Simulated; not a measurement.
# SnGeO2: properties of a relaxed candidate, part 4 of 4

This session takes a relaxed cell of SnGeO2 and sets out to fit an equation of state.

DFT PBE, scalar-relativistic, plane waves, PAW. Earlier steps stand in the parts before.

## (8) Point at V/V0 = 0.91

Input file input.yaml:

```yaml
crystal:
  lattice:
    - [3.6792005763, 0.0, 0.0]
    - [0.0, 3.6792005763, 0.0]
    - [0.0, 0.0, 4.5405243859]
  atoms:
    - { symbol: Sn, position: [0.5, 0.5, 0.2528209781] }
    - { symbol: Ge, position: [0.0, 0.0, 0.7731049286] }
    - { symbol: O, position: [0.0, 0.5, 0.9870365466] }
    - { symbol: O, position: [0.5, 0.0, 0.9870365466] }
basis:
  ecutwfc: 420
kpoints:
  mp_grid: { grid: [8, 8, 6] }
hamiltonian:
  xc: pbe
scf:
  occupations: { method: gaussian, width: 0.02 }
output:
  forces: true
  stress: true
  eigenvalues: true
  write_density: true
  write_potential: true
  elf: true
  volumetric_format: npy
relax:
  adjacent_minimum: "off"
  f_tol: 0.01
  max_steps: 30
  cell: { stress_tol: 0.1, fix: [volume] }
```

Run with:

```console
$ dft run input.yaml --threads 1 --pin off --max-ram 3072MiB --backend cpu --events-out ev --progress --plain --runs-dir out
```

What it wrote:

```text
Warning: RAYON_NUM_THREADS=1 ignored (pool sized by the plan → 1); use --threads N
Engine: dft, aarch64-unknown-linux-gnu
Pseudopotentials: kind: paw
Pseudopotential: Sn, paw, valence charge 14, recommended cutoff 420 eV (normal), Sn.paw
Pseudopotential: Ge, paw, valence charge 14, recommended cutoff 420 eV (normal), Ge.paw
Pseudopotential: O, paw, valence charge 6, recommended cutoff 420 eV (normal), O.paw
Functional definition: PBE
  parameter kappa = 0.804
  parameter beta = 0.06672455060314922
  exchange = pbe_x(kappa = kappa, mu = beta*pi^2/3)
  correlation = pbe_c(beta = beta)
Crystal: 4 atoms, lattice volume = 61.463 Å³
Basis set: ecut = 420 eV, 1223 PW (Γ), exchange–correlation on 50×50×64 points (8 copies of the dense FFT grid, shifted against one another)
Bands: 24, of which v1, the nominal top of the filled ones, is band 20 counted from 1 (19 counted from 0)
Symmetry: 8 space group operations
Space group: P4mm (ITA 99), of the structure as read, at distance tolerance 3.9e-5 Å
k-points: 60 of 384 (time reversal used)
Non-local potential: Sn, projectors of the file, l = 0: 2, l = 1: 2, l = 2: 2, l = 3: 2
Non-local potential: Ge, projectors of the file, l = 0: 2, l = 1: 2, l = 2: 3, l = 3: 1
Non-local potential: O, projectors of the file, l = 0: 2, l = 1: 2, l = 2: 1
PAW form: soft (Blöchl's): semilocal exchange-correlation on the pseudo side does not see the compensation charge
PAW one-centre angular grid: Sn, 590 points (default); XC on 64 Gauss nodes
PAW one-centre angular grid: Ge, 590 points (default); XC on 64 Gauss nodes
PAW one-centre angular grid: O, 110 points (default); XC on 64 Gauss nodes
Initial density: superposition of atomic densities (neutral atoms: chi_scale 0, normalization atom), corrected by the library's trained network
Initial wavefunctions: pseudopotential atomic-orbital guess
Functional: x = pbe(κ = 0.804, μ = 0.2195149727645171), c = pbe(β = 0.06672455060314922)
SCF iter   1: F=—  HF=-11453.629012 eV  |F-HF|=—  |Δ(HF+E_count)|=         —  Δρ=3.16e-3  dr2=4.40e-3  ethr=1.77e-3  ⟨swp⟩=6.0  Hψ=6651  notcnv=0
preconditioner: auto → Resta (q_TF=auto, 2.540 Å⁻¹)  ε∞=3.4  [insulator: Δε(μ)=0.547 eV  Ē_g=19.305 eV  σ=0.020 eV  W_gap=1.00  n_scr=18 (ndim 8)  ℏωp=30.0 eV  f_vac=0.014  D(μ)=0.00/eV (n_scr^D=0)  ε∞_Penn≈3.4]
SCF iter   2: F=—  HF=-11453.627570 eV  |F-HF|=—  |Δ(HF+E_count)|=   1.44e-3  Δρ=1.68e-3  dr2=1.32e-3  ethr=1.10e-5  ⟨swp⟩=2.0  Hψ=3297  notcnv=0
SCF iter   3: F=—  HF=-11453.627580 eV  |F-HF|=—  |Δ(HF+E_count)|=   1.01e-5  Δρ=8.21e-4  dr2=3.45e-4  ethr=3.29e-6  ⟨swp⟩=3.0  Hψ=2863  notcnv=0
SCF iter   4: F=—  HF=-11453.627618 eV  |F-HF|=—  |Δ(HF+E_count)|=   3.75e-5  Δρ=1.48e-4  dr2=9.23e-6  ethr=8.62e-7  ⟨swp⟩=2.0  Hψ=1929  notcnv=0
SCF iter   5: F=—  HF=-11453.627686 eV  |F-HF|=—  |Δ(HF+E_count)|=   6.81e-5  Δρ=7.56e-5  dr2=3.11e-6  ethr=2.31e-8  ⟨swp⟩=2.0  Hψ=2637  notcnv=0
SCF iter   6: F=—  HF=-11453.627685 eV  |F-HF|=—  |Δ(HF+E_count)|=   1.36e-6  Δρ=2.28e-5  dr2=3.12e-7  ethr=7.78e-9  ⟨swp⟩=2.0  Hψ=2640  notcnv=0
SCF iter   7: F=-11453.627685 eV  HF=-11453.627685 eV  |F-HF|=5.82e-10  |Δ(HF+E_count)|=   1.84e-7  Δρ=7.86e-6  dr2=4.43e-8  ethr=2.50e-10  ⟨swp⟩=10.0  Hψ=10556  notcnv=0
SCF 1 converged in 7 iterations: F = -11453.627685 eV  dr2 = 4.43e-8
relax step   1: F+E_penalty+E_count = -11453.62768482 eV  Δ(F+E_penalty+E_count) = +0.000e0 eV  max|allowed force component| = 4.679e-1 eV/Å  Δτ_max = 0.0000 Å  P = +5.385 GPa  Ω = 61.463 Å³  fix = [volume]  reactions: volume +5.385 GPa  (7 SCF iters, dr2 threshold 1.00e-7 eV, accepted)
Basis set: ecut = 420 eV, 1231 PW (Γ), exchange–correlation on 50×50×64 points (8 copies of the dense FFT grid, shifted against one another)
Initial density: handed on by an earlier stage of this run
Initial wavefunctions: those handed on with the density
iter 1 solved again at ethr=1.04e-5 eV; its pass at ethr=3.10e-3 eV (dr2=4.18e-3 eV) is discarded
SCF iter   1: F=—  HF=-11453.641054 eV  |F-HF|=—  |Δ(HF+E_count)|=         —  Δρ=3.34e-3  dr2=4.03e-3  ethr=1.04e-5  ⟨swp⟩=2.0  Hψ=8430  notcnv=0
preconditioner: auto → Resta (q_TF=auto, 2.540 Å⁻¹)  ε∞=3.4  [insulator: Δε(μ)=0.428 eV  Ē_g=19.184 eV  σ=0.020 eV  W_gap=1.00  n_scr=18 (ndim 8)  ℏωp=30.0 eV  f_vac=0.011  D(μ)=0.00/eV (n_scr^D=0)  ε∞_Penn≈3.4]
SCF iter   2: F=—  HF=-11453.640234 eV  |F-HF|=—  |Δ(HF+E_count)|=   8.20e-4  Δρ=1.48e-3  dr2=1.08e-3  ethr=1.01e-5  ⟨swp⟩=2.8  Hψ=2457  notcnv=0
SCF iter   3: F=—  HF=-11453.640055 eV  |F-HF|=—  |Δ(HF+E_count)|=   1.78e-4  Δρ=8.20e-4  dr2=3.10e-4  ethr=2.71e-6  ⟨swp⟩=2.1  Hψ=1817  notcnv=0
SCF iter   4: F=—  HF=-11453.640047 eV  |F-HF|=—  |Δ(HF+E_count)|=   8.24e-6  Δρ=1.44e-4  dr2=1.24e-5  ethr=7.75e-7  ⟨swp⟩=2.0  Hψ=2039  notcnv=0
SCF iter   5: F=—  HF=-11453.640050 eV  |F-HF|=—  |Δ(HF+E_count)|=   3.03e-6  Δρ=5.77e-5  dr2=1.91e-6  ethr=3.09e-8  ⟨swp⟩=2.0  Hψ=2634  notcnv=0
SCF iter   6: F=-11453.640052 eV  HF=-11453.640051 eV  |F-HF|=2.00e-7  |Δ(HF+E_count)|=   1.29e-6  Δρ=2.09e-5  dr2=2.79e-7  ethr=1.00e-9  ⟨swp⟩=10.4  Hψ=12126  notcnv=0
SCF 2 converged in 6 iterations: F = -11453.640052 eV  dr2 = 2.79e-7
  Residual-converged pass: ⟨swp⟩=1.0  Hψ=1681  notcnv=0  max |occ|·‖R‖ = 7.1e-9 eV (tolerance 1.0e-8 eV)  dr2=2.79e-7  dr2_onsite=1.41e-7  max |Δocc| = 3.7e-58
relax step   2: F+E_penalty+E_count = -11453.64005151 eV  Δ(F+E_penalty+E_count) = -1.237e-2 eV  max|allowed force component| = 9.859e-2 eV/Å  Δτ_max = 0.0326 Å  P = +3.214 GPa  Ω = 61.463 Å³  energy of the carried Pulay correction = +6.276e-17 eV  fix = [volume]  reactions: volume +3.214 GPa  (6 SCF iters, dr2 threshold 4.00e-7 eV, accepted)
Basis set: ecut = 420 eV, 1215 PW (Γ), exchange–correlation on 50×50×64 points (8 copies of the dense FFT grid, shifted against one another)
iter 1 solved again at ethr=2.32e-7 eV; its pass at ethr=3.10e-3 eV (dr2=9.30e-5 eV) is discarded
SCF iter   1: F=—  HF=-11453.640835 eV  |F-HF|=—  |Δ(HF+E_count)|=         —  Δρ=7.08e-4  dr2=1.21e-4  ethr=2.32e-7  ⟨swp⟩=3.0  Hψ=8177  notcnv=0
preconditioner: auto → Resta (q_TF=auto, 2.540 Å⁻¹)  ε∞=3.4  [insulator: Δε(μ)=0.492 eV  Ē_g=19.212 eV  σ=0.020 eV  W_gap=1.00  n_scr=18 (ndim 8)  ℏωp=30.0 eV  f_vac=0.008  D(μ)=0.00/eV (n_scr^D=0)  ε∞_Penn≈3.4]
SCF iter   2: F=—  HF=-11453.640870 eV  |F-HF|=—  |Δ(HF+E_count)|=   3.46e-5  Δρ=3.55e-4  dr2=3.28e-5  ethr=2.32e-7  ⟨swp⟩=2.9  Hψ=2566  notcnv=0
SCF iter   3: F=—  HF=-11453.640872 eV  |F-HF|=—  |Δ(HF+E_count)|=   2.40e-6  Δρ=4.77e-5  dr2=1.29e-6  ethr=8.20e-8  ⟨swp⟩=2.9  Hψ=2750  notcnv=0
iter 4 did not close the SCF: its close was put off for the readings that it lacked (scf_convergence_deferred on its scf_iter line)
SCF iter   4: F=-11453.640873 eV  HF=-11453.640873 eV  |F-HF|=8.20e-8  |Δ(HF+E_count)|=   7.48e-7  Δρ=1.68e-5  dr2=1.41e-7  ethr=3.24e-9  ⟨swp⟩=2.0  Hψ=2635  notcnv=0
iter 5 did not close the SCF: its close was put off for the readings that it lacked (scf_convergence_deferred on its scf_iter line)
SCF iter   5: F=-11453.640873 eV  HF=-11453.640873 eV  |F-HF|=3.64e-9  |Δ(HF+E_count)|=   2.18e-8  Δρ=5.46e-6  dr2=1.21e-8  ethr=3.54e-10  ⟨swp⟩=2.0  Hψ=2635  notcnv=0
SCF iter   6: F=-11453.640873 eV  HF=-11453.640873 eV  |F-HF|=1.69e-9  |Δ(HF+E_count)|=   4.51e-9  Δρ=1.70e-6  dr2=1.65e-9  ethr=3.03e-11  ⟨swp⟩=5.8  Hψ=8409  notcnv=0
SCF 3 converged in 6 iterations: F = -11453.640873 eV  dr2 = 1.65e-9
relax step   3: F+E_penalty+E_count = -11453.64087299 eV  Δ(F+E_penalty+E_count) = -8.215e-4 eV  max|allowed force component| = 2.287e-2 eV/Å  Δτ_max = 0.0031 Å  P = +3.284 GPa  Ω = 61.463 Å³  energy of the carried Pulay correction = +6.276e-17 eV  fix = [volume]  reactions: volume +3.284 GPa  (6 SCF iters, dr2 threshold 4.00e-7 eV, accepted)
[... 12 lines left out ...]
relax step   4: F+E_penalty+E_count = -11453.64090181 eV  Δ(F+E_penalty+E_count) = -2.882e-5 eV  max|allowed force component| = 1.193e-2 eV/Å  Δτ_max = 0.0005 Å  P = +3.298 GPa  Ω = 61.463 Å³  energy of the carried Pulay correction = +6.276e-17 eV  fix = [volume]  reactions: volume +3.298 GPa  (6 SCF iters, accepted)
iter 1 solved again at ethr=4.97e-9 eV; its pass at ethr=3.10e-3 eV (dr2=1.99e-6 eV) is discarded
SCF iter   1: F=—  HF=-11453.640867 eV  |F-HF|=—  |Δ(HF+E_count)|=         —  Δρ=8.36e-5  dr2=2.04e-6  ethr=4.97e-9  ⟨swp⟩=2.0  Hψ=6707  notcnv=0
preconditioner: auto → Resta (q_TF=auto, 2.540 Å⁻¹)  ε∞=3.4  [insulator: Δε(μ)=0.485 eV  Ē_g=19.211 eV  σ=0.020 eV  W_gap=1.00  n_scr=18 (ndim 8)  ℏωp=30.0 eV  f_vac=0.008  D(μ)=0.00/eV (n_scr^D=0)  ε∞_Penn≈3.4]
SCF iter   2: F=—  HF=-11453.640914 eV  |F-HF|=—  |Δ(HF+E_count)|=   4.76e-5  Δρ=4.34e-5  dr2=5.97e-7  ethr=4.97e-9  ⟨swp⟩=2.1  Hψ=2585  notcnv=0
SCF iter   3: F=—  HF=-11453.640914 eV  |F-HF|=—  |Δ(HF+E_count)|=   4.86e-8  Δρ=7.02e-6  dr2=2.39e-8  ethr=1.49e-9  ⟨swp⟩=2.0  Hψ=2631  notcnv=0
iter 4 did not close the SCF: its close was put off for the readings that it lacked (scf_convergence_deferred on its scf_iter line)
SCF iter   4: F=-11453.640914 eV  HF=-11453.640914 eV  |F-HF|=1.59e-9  |Δ(HF+E_count)|=   1.51e-8  Δρ=3.13e-6  dr2=4.73e-9  ethr=5.98e-11  ⟨swp⟩=2.0  Hψ=2608  notcnv=0
iter 5 did not close the SCF: its close was put off for the readings that it lacked (scf_convergence_deferred on its scf_iter line)
SCF iter   5: F=-11453.640914 eV  HF=-11453.640914 eV  |F-HF|=1.02e-10  |Δ(HF+E_count)|=   2.27e-9  Δρ=6.53e-7  dr2=2.43e-10  ethr=1.18e-11  ⟨swp⟩=2.6  Hψ=2524  notcnv=0
SCF iter   6: F=-11453.640914 eV  HF=-11453.640914 eV  |F-HF|=1.09e-11  |Δ(HF+E_count)|=  1.42e-10  Δρ=2.14e-7  dr2=2.39e-11  ethr=1.00e-12  ⟨swp⟩=5.0  Hψ=7511  notcnv=0
SCF 5 converged in 6 iterations: F = -11453.640914 eV  dr2 = 2.39e-11
relax step   5: F+E_penalty+E_count = -11453.64091420 eV  Δ(F+E_penalty+E_count) = -1.239e-5 eV  max|allowed force component| = 2.816e-3 eV/Å  Δτ_max = 0.0009 Å  P = +3.289 GPa  Ω = 61.463 Å³  energy of the carried Pulay correction = -9.414e-17 eV  fix = [volume]  reactions: volume +3.289 GPa  (6 SCF iters, accepted)
Basis set: ecut = 420 eV, 1215 PW (Γ), exchange–correlation on 50×50×60 points (8 copies of the dense FFT grid, shifted against one another)
Initial wavefunctions: pseudopotential atomic-orbital guess (no wavefunctions were taken with the density)
iter 1 solved again at ethr=1.52e-7 eV; its pass at ethr=3.10e-3 eV (dr2=6.07e-5 eV) is discarded
SCF iter   1: F=—  HF=-11453.640704 eV  |F-HF|=—  |Δ(HF+E_count)|=         —  Δρ=2.82e-4  dr2=1.42e-6  ethr=1.52e-7  ⟨swp⟩=2.8  Hψ=9793  notcnv=0
preconditioner: auto → Resta (q_TF=auto, 2.540 Å⁻¹)  ε∞=3.4  [insulator: Δε(μ)=0.485 eV  Ē_g=19.211 eV  σ=0.020 eV  W_gap=1.00  n_scr=18 (ndim 8)  ℏωp=30.0 eV  f_vac=0.010  D(μ)=0.00/eV (n_scr^D=0)  ε∞_Penn≈3.4]
SCF iter   2: F=—  HF=-11453.641165 eV  |F-HF|=—  |Δ(HF+E_count)|=   4.61e-4  Δρ=1.43e-4  dr2=3.64e-7  ethr=3.56e-9  ⟨swp⟩=2.0  Hψ=1890  notcnv=0
SCF iter   3: F=—  HF=-11453.641310 eV  |F-HF|=—  |Δ(HF+E_count)|=   1.46e-4  Δρ=2.37e-6  dr2=1.47e-9  ethr=9.10e-10  ⟨swp⟩=2.0  Hψ=2037  notcnv=0
Step cancelled. What follows is not a result of the run: it is the report of the last solve that finished, which converged after 6 SCF iterations.
Free energy (F): -11453.640914 eV
Harris-Foulkes:  -11453.640914 eV  (|F-HF|=1.09e-11)
Internal energy: -11453.640914 eV  (E = F + TS)
E sigma→0 (E₀):  -11453.640914 eV
Fermi energy:    9.843532 eV
--- Per-component energies (eV) ---
  E_band       = -221.166493
  E_kinetic    = 647.901749
  E_local      = -3940.046300  (includes V_loc(G=0)·N_el)
  E_nonlocal   = 480.070940
  E_hartree    = 1836.682430
  E_xc         = -605.715720
  E_vxc        = -348.847152  (∫ρ·V_xc dr)
  E_paw        = -6469.327854  (= ΣΔE_a)
  E_vpaw       = -733.615563  (= ΣTr[D̂ρ^β])
  E_aug_tail   = 0.004963  (compensation charges beyond the density's cutoff)
  E_ewald      = -3403.211123
  E_smearing   = -0.000000  (= −TS)
  E_closure    = -0.000000  (closes the sum)
  Σ components = -11453.640914   (vs F -11453.640914, Δ=0.00e0)
--- Forces (eV/Å), atoms counted from 1 ---
  atom   1  Sn    -0.00000000     0.00000000    -0.00281653
  atom   2  Ge    -0.00000000     0.00000000     0.00211715
  atom   3  O     -0.00000000    -0.00000000     0.00034842
  atom   4  O      0.00000000     0.00000000     0.00034842
  max |Σ_I F_I| component: 2.54e-6 eV/Å
--- Stress (GPa, compression-positive) ---
        2.800249      -0.000000       0.000000
       -0.000000       2.800249      -0.000000
        0.000000      -0.000000       2.791860
  P = ⅓ Tr σ = 2.7975 GPa (27.975 kbar)
--- Band table (eV; the first three rows and the last of 60) ---
  k-point 0: bands = ["-15.0474", "-14.9641", "-14.9504", "-14.9504", "-14.9330", "-11.7778", "-11.4724", "-11.4578", "-11.4578", "-11.4324", "-10.5638", "-7.7245", "1.9889", "3.0381", "3.3268", "3.3268", "6.5082", "6.8907", "6.8907", "9.3708", "12.4726", "14.7497", "14.7497", "14.9398"]
  k-point 1: bands = ["-15.0472", "-14.9640", "-14.9504", "-14.9504", "-14.9328", "-11.7771", "-11.4724", "-11.4588", "-11.4588", "-11.4319", "-10.5481", "-7.7255", "1.1950", "3.3639", "3.3639", "4.1199", "6.4772", "6.8877", "6.8877", "9.3078", "12.0220", "13.9428", "13.9428", "14.7490"]
  k-point 2: bands = ["-15.0467", "-14.9640", "-14.9505", "-14.9505", "-14.9323", "-11.7755", "-11.4724", "-11.4607", "-11.4607", "-11.4308", "-10.5165", "-7.7276", "0.4394", "3.4398", "3.4398", "5.6946", "6.4155", "6.8808", "6.8808", "8.8391", "11.4447", "13.1048", "13.1048", "14.0550"]
  k-point 59: bands = ["-14.9825", "-14.9825", "-14.9752", "-14.9738", "-14.9178", "-11.7120", "-11.7120", "-11.5199", "-11.4681", "-11.3806", "-8.7013", "-8.7013", "-0.1770", "1.1225", "4.1931", "4.1931", "6.7694", "7.1207", "7.4920", "7.7742", "12.7111", "12.7111", "14.7047", "14.7047"]
End of that report.
Error: SIGTERM received: cancelled by the caller after 3 completed SCF iterations
```

Run time: 63 s. Hardware: 1 thread of Arm Neoverse V2, shared host.

Time ran out before the run ended; nothing from it is used below.

## (9) Equation of state

```tsv
volume (Å³/atom)	energy above the lowest point (meV/atom)	pressure (GPa)	gap on the mesh (eV)
15.872	5.4	1.90	0.66
16.379	1.3	0.85	0.83
16.885	0.0	0.02	1.00
17.392	0.8	-0.55	1.16
17.899	2.9	-0.91	1.33
```

## (10) Outcome

The summary covers parts 1 to 4.

| quantity | value |
| --- | --- |
| equilibrium volume of the fit | 16.92 Å³/atom |
| bulk modulus | 21 GPa |
| its pressure derivative | 10.9 |

**Reading.** The fit puts the minimum at 16.92 Å³/atom with B = 21 GPa and B' = 10.9. B' = 10.9 lies outside the usual range of about 3 to 6, so take the fit with care. The gap on the mesh goes from 0.66 eV at the smallest volume to 1.33 eV at the largest. Layers here are held mostly by dispersion, which this level lacks, so their spacing and the stiffness across them are unreliable there.
